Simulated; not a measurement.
# CH₆AlNSi: geometry optimisation

Aim: relax CH₆AlNSi at this level.

The runs use an electronic-structure code; RKS PBE0-D4/def2-SVP.

**1. The system as given**

SMILES `[CH2]1N[SiH2][AlH]1`, 10 atoms, charge 0, spin multiplicity 1.

Atoms are counted from 1 here; the program's logs count them from 0.

Bond lengths: C1–N2 1.487 Å, C1–Al4 1.987 Å, C1–H5 1.109 Å, C1–H6 1.109 Å, N2–Si3 1.835 Å, N2–Al4 2.101 Å, N2–H7 1.028 Å, Si3–Al4 2.376 Å, Si3–H8 1.515 Å, Si3–H9 1.508 Å, Al4–H10 1.598 Å. Angles: N2–C1–Al4 72.8°, N2–C1–H5 115.4°, N2–C1–H6 111.3°, Al4–C1–H5 125.8°, Al4–C1–H6 115.2°, H5–C1–H6 110.5°, C1–N2–Si3 113.4°, C1–N2–Al4 64.6°, C1–N2–H7 118.3°, Si3–N2–Al4 73.9°, Si3–N2–H7 124.9°, Al4–N2–H7 146.6°, N2–Si3–Al4 58.2°, N2–Si3–H8 112.7°, N2–Si3–H9 105.5°, Al4–Si3–H8 128.7°, Al4–Si3–H9 123.8°, H8–Si3–H9 107.4° and more.

Coordinates:

```
C    -0.8187    0.7924   -0.6666
N     0.1188    0.5274    0.4570
Si    0.2714   -1.2537    0.8730
Al    0.5708   -0.4559   -1.3444
H    -1.8803    0.5368   -0.4707
H    -0.7310    1.8374   -1.0260
H     0.3484    1.3011    1.0932
H    -0.9804   -1.8116    1.5187
H     1.3797   -1.3349    1.8929
H     1.8043   -0.1901   -2.3241
```

**2. Relaxation**

input.yaml

```yaml
crystal:
  periodic: [false, false, false]
  atoms:
    - { symbol: C, position_ang: [-0.818691, 0.792355, -0.666628] }
    - { symbol: "N", position_ang: [0.118826, 0.527356, 0.457007] }
    - { symbol: Si, position_ang: [0.271357, -1.253736, 0.87304] }
    - { symbol: Al, position_ang: [0.570792, -0.455852, -1.344359] }
    - { symbol: H, position_ang: [-1.880276, 0.536801, -0.470662] }
    - { symbol: H, position_ang: [-0.730991, 1.837355, -1.025979] }
    - { symbol: H, position_ang: [0.348369, 1.301124, 1.093225] }
    - { symbol: H, position_ang: [-0.98035, -1.811558, 1.518693] }
    - { symbol: H, position_ang: [1.379732, -1.334863, 1.892911] }
    - { symbol: H, position_ang: [1.804334, -0.190081, -2.324148] }
basis:
  gaussian: { orbitals: def2-SVP }
hamiltonian:
  xc: pbe0
  dispersion: d4
output:
  forces: true
relax:
  f_tol: 0.003
  max_steps: 120
```

The run is started by

```console
dft run input.yaml --threads 1 --pin off --max-ram 2560MiB --backend cpu --events-out ev --progress --plain --runs-dir out
```

The program printed:

```text
Warning: RAYON_NUM_THREADS=1 ignored (pool sized by the plan → 1); use --threads N
The last accepted step is kept in <dir> (removed where the run ends without a failure and the disk answers)
Engine: dft, x86_64-unknown-linux-gnu
Functional definition: PBE0
  parameter a = 0.25
  parameter kappa = 0.804
  parameter beta = 0.06672455060314922
  exchange = (1 - a)*pbe_x(kappa = kappa, mu = beta*pi^2/3) + a*exact_x
  correlation = pbe_c(beta = beta)
997 factors; integrals over basis functions are off by at most 3.8e-4 eV
mean field evaluation 1: about -17076.0399 eV, gradient 5.2e1 eV
mean field evaluation 2: about -17057.6336 eV, gradient 9.6e1 eV
mean field evaluation 4: about -17082.4475 eV, gradient 6.0e0 eV
mean field evaluation 8: about -17082.5404 eV, gradient 3.6e-2 eV
mean field evaluation 16: about -17082.5404 eV, gradient 3.5e-5 eV
mean field -17082.54038406 eV, -627.7717801523 hartree, gradient 3.5e-5 eV, S^2 0.000000; 0 other end points of the search recorded, 0 dependent functions left out
the calculation of the forces begins
reference -17082.54041430 eV, -627.7717812639 hartree; 23, 23 occupied and 71, 71 virtual orbitals, 997 factors
relax step   1: F+E_penalty+E_count = -17082.72715869 eV  Δ(F+E_penalty+E_count) = +0.000e0 eV  max|allowed force component| = 3.000e-1 eV/Å  Δτ_max = 0.0000 Å  (25 SCF iters, accepted)
these checks for a lower state are left out or cut short: starts, cluster_reference, orbital_swaps, neighbouring_geometries, increment
997 factors; integrals over basis functions are off by at most 3.7e-4 eV
mean field -17082.55608327 eV, -627.7723570877 hartree, gradient 5.2e-5 eV, S^2 0.000000; 0 other end points of the search recorded, 0 dependent functions left out
the calculation of the forces begins
reference -17082.55611345 eV, -627.7723581969 hartree; 23, 23 occupied and 71, 71 virtual orbitals, 997 factors
relax step   2: F+E_penalty+E_count = -17082.74321535 eV  Δ(F+E_penalty+E_count) = -1.606e-2 eV  max|allowed force component| = 1.590e-1 eV/Å  Δτ_max = 0.0181 Å  (26 SCF iters, accepted)
these checks for a lower state are left out or cut short: starts, cluster_reference, orbital_swaps, neighbouring_geometries, increment
997 factors; integrals over basis functions are off by at most 3.6e-4 eV
mean field -17082.55846795 eV, -627.7724447231 hartree, gradient 5.1e-5 eV, S^2 0.000000; 0 other end points of the search recorded, 0 dependent functions left out
the calculation of the forces begins
reference -17082.55849811 eV, -627.7724458316 hartree; 23, 23 occupied and 71, 71 virtual orbitals, 997 factors
relax step   3: F+E_penalty+E_count = -17082.74579590 eV  Δ(F+E_penalty+E_count) = -2.581e-3 eV  max|allowed force component| = 3.031e-2 eV/Å  Δτ_max = 0.0112 Å  (26 SCF iters, accepted)
these checks for a lower state are left out or cut short: starts, cluster_reference, orbital_swaps, neighbouring_geometries, increment
997 factors; integrals over basis functions are off by at most 3.6e-4 eV
mean field evaluation 32: about -17082.5586 eV, gradient 2.3e-5 eV
mean field -17082.55857731 eV, -627.7724487419 hartree, gradient 2.3e-5 eV, S^2 0.000000; 0 other end points of the search recorded, 0 dependent functions left out
the calculation of the forces begins
reference -17082.55860747 eV, -627.7724498504 hartree; 23, 23 occupied and 71, 71 virtual orbitals, 997 factors
relax step   4: F+E_penalty+E_count = -17082.74593012 eV  Δ(F+E_penalty+E_count) = -1.342e-4 eV  max|allowed force component| = 2.127e-2 eV/Å  Δτ_max = 0.0041 Å  (21 SCF iters, accepted)
these checks for a lower state are left out or cut short: starts, cluster_reference, orbital_swaps, neighbouring_geometries, increment
997 factors; integrals over basis functions are off by at most 3.6e-4 eV
mean field -17082.55862555 eV, -627.7724505149 hartree, gradient 2.2e-5 eV, S^2 0.000000; 0 other end points of the search recorded, 0 dependent functions left out
the calculation of the forces begins
reference -17082.55865571 eV, -627.7724516233 hartree; 23, 23 occupied and 71, 71 virtual orbitals, 997 factors
relax step   5: F+E_penalty+E_count = -17082.74598667 eV  Δ(F+E_penalty+E_count) = -5.655e-5 eV  max|allowed force component| = 1.530e-2 eV/Å  Δτ_max = 0.0024 Å  (23 SCF iters, accepted)
these checks for a lower state are left out or cut short: starts, cluster_reference, orbital_swaps, neighbouring_geometries, increment
997 factors; integrals over basis functions are off by at most 3.6e-4 eV
mean field -17082.55863380 eV, -627.7724508180 hartree, gradient 4.2e-5 eV, S^2 0.000000; 0 other end points of the search recorded, 0 dependent functions left out
the calculation of the forces begins
reference -17082.55866396 eV, -627.7724519263 hartree; 23, 23 occupied and 71, 71 virtual orbitals, 997 factors
relax step   6: F+E_penalty+E_count = -17082.74599797 eV  Δ(F+E_penalty+E_count) = -1.130e-5 eV  max|allowed force component| = 5.496e-3 eV/Å  Δτ_max = 0.0015 Å  (20 SCF iters, accepted)
these checks for a lower state are left out or cut short: starts, cluster_reference, orbital_swaps, neighbouring_geometries, increment
997 factors; integrals over basis functions are off by at most 3.6e-4 eV
mean field -17082.55862923 eV, -627.7724506501 hartree, gradient 2.1e-5 eV, S^2 0.000000; 0 other end points of the search recorded, 0 dependent functions left out
the calculation of the forces begins
reference -17082.55865939 eV, -627.7724517585 hartree; 23, 23 occupied and 71, 71 virtual orbitals, 997 factors
relax step   7: F+E_penalty+E_count = -17082.74599415 eV  Δ(F+E_penalty+E_count) = +3.816e-6 eV  max|allowed force component| = 5.732e-3 eV/Å  Δτ_max = 0.0017 Å  (19 SCF iters, rejected (line search))
these checks for a lower state are left out or cut short: starts, cluster_reference, orbital_swaps, neighbouring_geometries, increment
997 factors; integrals over basis functions are off by at most 3.6e-4 eV
mean field -17082.55863387 eV, -627.7724508207 hartree, gradient 1.4e-5 eV, S^2 0.000000; 0 other end points of the search recorded, 0 dependent functions left out
the calculation of the forces begins
reference -17082.55866403 eV, -627.7724519290 hartree; 23, 23 occupied and 71, 71 virtual orbitals, 997 factors
relax step   8: F+E_penalty+E_count = -17082.74599969 eV  Δ(F+E_penalty+E_count) = -1.725e-6 eV  max|allowed force component| = 7.222e-4 eV/Å  Δτ_max = 0.0008 Å  (18 SCF iters, accepted)
997 factors; integrals over basis functions are off by at most 3.6e-4 eV
mean field evaluation 64: about -17082.5586 eV, gradient 4.4e-4 eV
mean field -17082.55863387 eV, -627.7724508207 hartree, gradient 1.4e-5 eV, S^2 0.000000; 1 other end points of the search recorded, 0 dependent functions left out
the calculation of the forces begins
reference -17082.55866403 eV, -627.7724519290 hartree; 23, 23 occupied and 71, 71 virtual orbitals, 997 factors
Total energy: -17082.74602985 eV, -627.7793374960 hartree
Atom 0 at    -0.810451     0.783903    -0.666798 Å, force     0.000080     0.000341     0.000057 eV/Å
Atom 1 at     0.121846     0.526589     0.455783 Å, force     0.000230    -0.000189     0.000198 eV/Å
Atom 2 at     0.268095    -1.239726     0.870899 Å, force     0.000018     0.000722    -0.000077 eV/Å
Atom 3 at     0.583328    -0.437538    -1.322263 Å, force    -0.000001    -0.000232    -0.000083 eV/Å
Atom 4 at    -1.863366     0.533321    -0.466305 Å, force     0.000031    -0.000054     0.000088 eV/Å
Atom 5 at    -0.725288     1.823036    -1.018834 Å, force    -0.000354    -0.000274    -0.000117 eV/Å
Atom 6 at     0.323543     1.293546     1.094867 Å, force     0.000051    -0.000175     0.000168 eV/Å
Atom 7 at    -0.973410    -1.794522     1.508543 Å, force     0.000029     0.000028    -0.000251 eV/Å
Atom 8 at     1.373450    -1.337093     1.875777 Å, force    -0.000127    -0.000080    -0.000047 eV/Å
Atom 9 at     1.785356    -0.202613    -2.328570 Å, force     0.000044    -0.000087     0.000062 eV/Å
Dipole moment:    -0.057194     0.196498     0.070363 e Å
```

It took 20 s on 1 thread of Intel Xeon 6975P-C (Granite Rapids), shared host; peak memory 0.22 GiB.

Relaxation path:

```
step  energy from step 1 (eV)  largest force component (eV/Å)
   1                   0.0000                          0.3000
   2                  -0.0161                          0.1590
   3                  -0.0186                          0.0303
   4                  -0.0188                          0.0213
   5                  -0.0188                          0.0153
   6                  -0.0188                          0.0055
   7                  -0.0188                          0.0057
   8                  -0.0188                          0.0007
```

Bond lengths before and after, largest changes first:

```
   bond  before (Å)  after (Å)  change (Å)
 N2–Al4       2.101      2.075      -0.027
 C1–Al4       1.987      1.966      -0.021
Si3–Al4       2.376      2.356      -0.019
 N2–Si3       1.835      1.820      -0.015
 Si3–H8       1.515      1.502      -0.013
Al4–H10       1.598      1.585      -0.012
 Si3–H9       1.508      1.497      -0.011
  N2–H7       1.028      1.018      -0.009
```

**3. Summary of results**

| quantity | value |
| --- | --- |
| energy gained | 0.0188 eV |
| root mean square move | 0.020 Å |
| dipole moment | 1.04 D |

In words: Bond lengths: C1–N2 1.482 Å, C1–Al4 1.966 Å, C1–H5 1.101 Å, C1–H6 1.100 Å, N2–Si3 1.820 Å, N2–Al4 2.075 Å, N2–H7 1.018 Å, Si3–Al4 2.356 Å, Si3–H8 1.502 Å, Si3–H9 1.497 Å, Al4–H10 1.585 Å. Angles: N2–C1–Al4 72.5°, N2–C1–H5 115.1°, N2–C1–H6 111.0°, Al4–C1–H5 126.7°, Al4–C1–H6 115.2°, H5–C1–H6 110.3°, C1–N2–Si3 113.1°, C1–N2–Al4 64.6°, C1–N2–H7 118.0°, Si3–N2–Al4 74.1°, Si3–N2–H7 124.9°, Al4–N2–H7 147.5°, N2–Si3–Al4 57.9°, N2–Si3–H8 112.9°, N2–Si3–H9 106.0°, Al4–Si3–H8 129.2°, Al4–Si3–H9 123.2°, H8–Si3–H9 107.5° and more. No frequencies were computed here.
